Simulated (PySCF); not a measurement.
# SiHSClF2 (SMILES F[Si](F)(S)Cl): BP86/def2-TZVP (density fitting with cc-pvtz-jkfit)

Aim: the vertical ionisation energy of SiHSClF2 at BP86/def2-TZVP (density fitting with cc-pvtz-jkfit), from 2 runs. 

Program for the calculation: PySCF 2.14.0.

2 further runs of the same task are left out: 2 set aside as unsound or not needed.

**1. The system as given**

SiHSClF2 has 6 atoms, charge 0, and is taken as a singlet. As SMILES, `F[Si](F)(S)Cl`. The shape is that of a PBE0-D4/def2-TZVP optimisation. This is one conformer, not always the lowest.

Bond lengths: F1–Si2 1.577 Å, Si2–F3 1.575 Å, Si2–S4 2.095 Å, Si2–Cl5 2.020 Å, S4–H6 1.345 Å. Angles: F1–Si2–F3 107.6°, F1–Si2–S4 112.3°, F1–Si2–Cl5 106.7°, F3–Si2–S4 106.6°, F3–Si2–Cl5 109.4°, S4–Si2–Cl5 114.0°, Si2–S4–H6 92.5°.

**2. A single-point energy at BP86/def2-TZVP (density fitting with cc-pvtz-jkfit)**

calc.py

```python
from pyscf import gto, dft

mol = gto.Mole()
mol.atom = '''
F        0.963400      -0.052900       1.442800
Si       0.337800      -0.341700       0.024100
F        0.460600      -1.889100      -0.244500
S       -1.704700       0.119100      -0.051300
Cl       1.458000       0.665600      -1.322100
H       -1.473100       1.435000       0.104800
'''
mol.charge = 0
mol.max_memory = 1860
mol.verbose = 3
mol.basis = 'def2-tzvp'
mol.build()

calc0 = dft.RKS(mol)
calc0.xc = 'bp86'
calc0 = calc0.density_fit(auxbasis='cc-pvtz-jkfit')
calc0.grids.level = 4
calc0.conv_tol = 1e-10
calc0.kernel()
if not calc0.converged:
    calc0 = calc0.newton().run(calc0.mo_coeff, calc0.mo_occ)

e_final = calc0.e_tot
print('Final energy', e_final)
```

On the command line:

```
$ OMP_NUM_THREADS=1 python calc.py
```

Output:

```text
converged SCF energy = -1348.62909168651
Final energy -1348.6290916865105
```

It took 41 s on 1 thread of Arm Neoverse V1, shared host; peak memory 0.63 GiB.

**3. The doublet cation, same level**

input.py

```python
from pyscf import gto, dft

mol = gto.Mole()
mol.atom = '''
F      1.820562    -0.099967     2.726497
Si     0.638349    -0.645719     0.045542
F      0.870408    -3.569882    -0.462038
S     -3.221416     0.225066    -0.096943
Cl     2.755221     1.257802    -2.498407
H     -2.783756     2.711757     0.198043
'''
mol.basis = 'def2-tzvp'
mol.charge = 1
mol.max_memory = 1860
mol.unit = 'bohr'
mol.verbose = 3
mol.spin = 1
mol.build()

ks = dft.UKS(mol, xc='bp86')
ks = ks.density_fit(auxbasis='cc-pvtz-jkfit')
ks.conv_tol = 1e-10
ks.grids.level = 4
ks.kernel()
if not ks.converged:
    ks = ks.newton().run(ks.mo_coeff, ks.mo_occ)

e_final = ks.e_tot
print('Final energy', e_final)
```

On the command line:

```
$ OMP_NUM_THREADS=1 python input.py
```

Output:

```text
WARN: HOMO -0.298294190055162 >= LUMO -0.298294190055161

WARN: HOMO -0.435922743339864 >= LUMO -0.435416316280156

SCF not converged.
SCF energy = -1348.24128619504 after 50 cycles  <S^2> = 0.75314205  2S+1 = 2.0031396
converged SCF energy = -1348.24128619839  <S^2> = 0.75314229  2S+1 = 2.0031398
Final energy -1348.24128619839
```

Run time: 2.1 min. Hardware: 1 thread of Arm Neoverse V1, shared host; peak memory 0.83 GiB.

**4. Results**

Level: BP86/def2-TZVP (density fitting with cc-pvtz-jkfit).

```
                                          quantity           value
                    singlet SiHSClF2: total energy  -1348.62909 Eh
                   singlet SiHSClF2: dipole moment          1.50 D
                     singlet SiHSClF2: HOMO energy        -7.20 eV
                     singlet SiHSClF2: LUMO energy        -1.29 eV
                   singlet SiHSClF2: HOMO–LUMO gap         5.91 eV
                      doublet cation: total energy  -1348.24129 Eh
doublet cation: HOMO energy (highest over α and β)       -14.30 eV
 doublet cation: LUMO energy (lowest over α and β)       -13.76 eV
                              doublet cation: ⟨S²⟩           0.753
vertical ionisation energy (to the doublet cation)       10.553 eV
```

In words: Removing an electron at fixed nuclei costs 10.55 eV (1018 kJ/mol). The negative HOMO energy of the first species, 7.20 eV, lies 3.35 eV below that difference. Mulliken charges (singlet SiHSClF2) run from -0.24 on F3 to +0.70 on Si2. Mulliken charges (doublet cation) run from -0.16 on F3 to +0.68 on Si2; they depend strongly on the basis.
